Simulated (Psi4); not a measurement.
# C2H6AlF (SMILES [CH3][Al]([CH3])[F]): HF/STO-3G

Aim: the vertical ionisation energy of C2H6AlF at HF/STO-3G, from 2 runs. 

The results are computed with Psi4 1.11.

7 further runs of the same task are left out: 6 that didn't finish, 1 set aside as unsound or not needed.

**1. Starting point**

C2H6AlF has 10 atoms, charge 0, and is taken as a singlet. As SMILES, `[CH3][Al]([CH3])[F]`. The coordinates come from a PBE0-D4/def2-TZVP relaxation.

Bond lengths: C1–Al2 1.943 Å, Al2–C3 1.942 Å, Al2–F4 1.659 Å, C1–H5 1.092 Å, C1–H6 1.095 Å, C1–H7 1.095 Å, C3–H8 1.095 Å, C3–H9 1.093 Å, C3–H10 1.095 Å. Some angles: C1–Al2–C3 126.3°, C1–Al2–F4 117.4°, C3–Al2–F4 116.3°, Al2–C1–H5 112.4°, Al2–C1–H6 110.9°, Al2–C1–H7 111.1°, Al2–C3–H8 110.9°, Al2–C3–H9 112.6°, Al2–C3–H10 110.9°, H5–C1–H6 107.9°.

**2. Energy and gradient at HF/STO-3G**

Contents of calc.dat:

```
memory 1600 MB

molecule geom {
  0 1
  C
  Al 1 1.942515
  C 2 1.942482 1 126.31236
  F 2 1.658684 3 116.29777 1 -179.82477
  H 1 1.091982 2 112.38896 4 -2.5898
  H 1 1.095308 5 107.89018 2 -122.52743
  H 1 1.094894 5 108.06182 6 -114.58565
  H 3 1.094705 2 110.86475 4 -59.27421
  H 3 1.092732 8 107.88994 2 123.76978
  H 3 1.094668 9 107.90856 8 -114.58398
  units angstrom
  symmetry c1
}

set {
  basis STO-3G
  reference rhf
  puream true
  e_convergence 1e-09
  d_convergence 1e-08
  scf_type pk
}

gradient('hf')
print_variables()
```

Launch:

```sh
psi4 calc.dat calc.out -n 1
```

calc.out:

```text
[...]
  Running in c1 symmetry.
[...]
  Nuclear repulsion =  153.324376353988669
[...]
  Multiplicity = 1
[...]
  Nalpha       = 20
  Nbeta        = 20
[...]
    Number of basis functions: 30
[...]
   @RHF iter   1:  -415.37742527936462   -3.51542e+00   8.26617e-03 DIIS/ADIIS
[...]
   @RHF iter   9:  -415.44014286282254   -5.85487e-12   6.72863e-09 DIIS
[...]
    Orbital Energies [Eh]
    ---------------------
    Doubly Occupied:
       1A    -57.814130     2A    -25.748992     3A    -10.949688
       4A    -10.949115     5A     -4.741306     6A     -2.970187
       7A     -2.970001     8A     -2.968102     9A     -1.363279
      10A     -0.868889    11A     -0.857974    12A     -0.498297
      13A     -0.494245    14A     -0.490586    15A     -0.487556
      16A     -0.480429    17A     -0.404081    18A     -0.382364
      19A     -0.362877    20A     -0.314594
[...]
  @RHF Final Energy:  -415.44014286282254
   => Energetics <=
    Nuclear Repulsion Energy =            153.3243763539886686
    One-Electron Energy =                -885.2956538280344603
    Two-Electron Energy =                 316.5311346112232513
    Total Energy =                       -415.4401428628225403
[...]
 Multipole Moments:
 ------------------------------------------------------------------------------------
     Multipole            Electronic (a.u.)      Nuclear  (a.u.)        Total (a.u.)
 ------------------------------------------------------------------------------------
 L = 1.  Multiply by 2.5417464519 to convert [e a0] to [Debye]
 Dipole X            :         -0.0008175           -0.0019957           -0.0028132
 Dipole Y            :          6.6005192           -6.8855584           -0.2850392
 Dipole Z            :          3.3210879           -3.4766863           -0.1555984
 Magnitude           :                                                    0.3247555
[...]
  -Total Gradient:
     Atom            X                  Y                   Z
    ------   -----------------  -----------------  -----------------
       1       -0.000630843236     0.006811275452    -0.016364199797
       2       -0.000147930779    -0.017909574488    -0.009474948433
       3       -0.000031381849    -0.013598060153     0.008750868217
       4        0.000134176029     0.033042949275     0.017525342669
       5       -0.000203384714     0.008576066176    -0.002392097170
       6        0.008181985867    -0.006099720183    -0.002394492352
       7       -0.007364858815    -0.006853721483    -0.002270623561
       8        0.007571371170     0.001487792563     0.006470629662
       9       -0.000057673793    -0.007040100044    -0.006417124887
      10       -0.007451459881     0.001583092885     0.006566645654
[...]
```

Run time: 2.7 s. Hardware: 1 thread of Intel Xeon Platinum 8259CL at 2.50GHz (Skylake/Cascade Lake), shared host; peak memory 0.18 GiB.

**3. The doublet cation: a single-point energy at UHF/STO-3G**

Contents of job.dat:

```
memory 1600 mb

molecule {
  1 2
  C     -0.566700     1.412600    -0.858500
  Al    -0.288600    -0.445300    -0.364300
  C      0.794700    -1.093100     1.112200
  F     -1.047300    -1.600600    -1.281300
  H     -1.184400     1.517100    -1.752900
  H     -1.054000     1.963400    -0.046800
  H      0.387100     1.917300    -1.043800
  H      0.189400    -1.676700     1.813200
  H      1.269800    -0.283800     1.672000
  H      1.583200    -1.762300     0.753400
  units angstrom
  symmetry c1
  no_reorient
  no_com
}

set {
  reference     uhf
  puream        true
  e_convergence 1e-09
  d_convergence 1e-08
  scf_type      pk
  maxiter       100
}

e_tot, wfn = energy('scf/STO-3G', return_wfn=True)
print_variables()
```

Launch:

```sh
psi4 -i job.dat -o job.out -n 1
```

job.out:

```text
[...]
  Running in c1 symmetry.
[...]
  Nuclear repulsion =  153.324374710563518
[...]
  Multiplicity = 2
[...]
  Nalpha       = 20
  Nbeta        = 19
[...]
    Number of basis functions: 30
[...]
   @UHF iter   1:  -415.03989999830605   -3.17790e+00   1.12346e-02 DIIS/ADIIS
[...]
   @UHF iter  20:  -415.15967230413577   -1.13687e-12   4.19993e-09 DIIS
[...]
   @S^2 Observed:                8.142777930E-01
[...]
    Orbital Energies [Eh]
    ---------------------
    Alpha Occupied:
       1A    -58.124094     2A    -26.057562     3A    -11.273981
       4A    -11.271782     5A     -5.043701     6A     -3.276684
       7A     -3.271200     8A     -3.271173     9A     -1.630252
      10A     -1.162917    11A     -1.150526    12A     -0.769233
      13A     -0.765860    14A     -0.764054    15A     -0.760630
      16A     -0.756352    17A     -0.696036    18A     -0.645513
      19A     -0.645057    20A     -0.635192
    Alpha Virtual:
      21A      0.086473    22A      0.129668    23A      0.349186
      24A      0.398095    25A      0.448764    26A      0.470601
[...]
  @UHF Final Energy:  -415.15967230413577
   => Energetics <=
    Nuclear Repulsion Energy =            153.3243747105635180
    One-Electron Energy =                -874.1176745566083355
    Two-Electron Energy =                 305.6336275419091066
    Total Energy =                       -415.1596723041357677
  UHF NO Occupations:
  HONO-2 :   18  A 1.9986673
  HONO-1 :   19  A 1.9704442
[...]
 Multipole Moments:
 ------------------------------------------------------------------------------------
     Multipole            Electronic (a.u.)      Nuclear  (a.u.)        Total (a.u.)
 ------------------------------------------------------------------------------------
 L = 1.  Multiply by 2.5417464519 to convert [e a0] to [Debye]
 Dipole X            :         20.1139158          -20.0658679            0.0480479
 Dipole Y            :         31.3961705          -31.3738001            0.0223704
 Dipole Z            :         25.2644708          -25.2284107            0.0360601
 Magnitude           :                                                    0.0641043
[...]
```

It took 2.7 s on 1 thread of Intel Xeon Platinum 8259CL at 2.50GHz (Skylake/Cascade Lake), shared host; peak memory 0.18 GiB.

**4. What came out**

At HF/STO-3G:

```
                                          quantity          value
                     singlet C2H6AlF: total energy  -415.44014 Eh
                    singlet C2H6AlF: dipole moment         0.83 D
                      singlet C2H6AlF: HOMO energy       -8.56 eV
                      singlet C2H6AlF: LUMO energy        9.34 eV
                    singlet C2H6AlF: HOMO–LUMO gap       17.90 eV
         singlet C2H6AlF: largest force on an atom     1.923 eV/Å
                      doublet cation: total energy  -415.15967 Eh
doublet cation: HOMO energy (highest over α and β)      -15.59 eV
 doublet cation: LUMO energy (lowest over α and β)       -6.65 eV
                              doublet cation: ⟨S²⟩          0.814
vertical ionisation energy (to the doublet cation)       7.632 eV
```

What this shows: Removing an electron at fixed nuclei costs 7.63 eV (736 kJ/mol). The largest force (singlet C2H6AlF) is 1.92 eV/Å: the shape isn't a stationary point for this species at this level. −ε(HOMO) before ionisation, 8.56 eV, is 0.93 eV above this ionisation energy. In a minimal basis such a difference can be off by several eV, whatever the method.
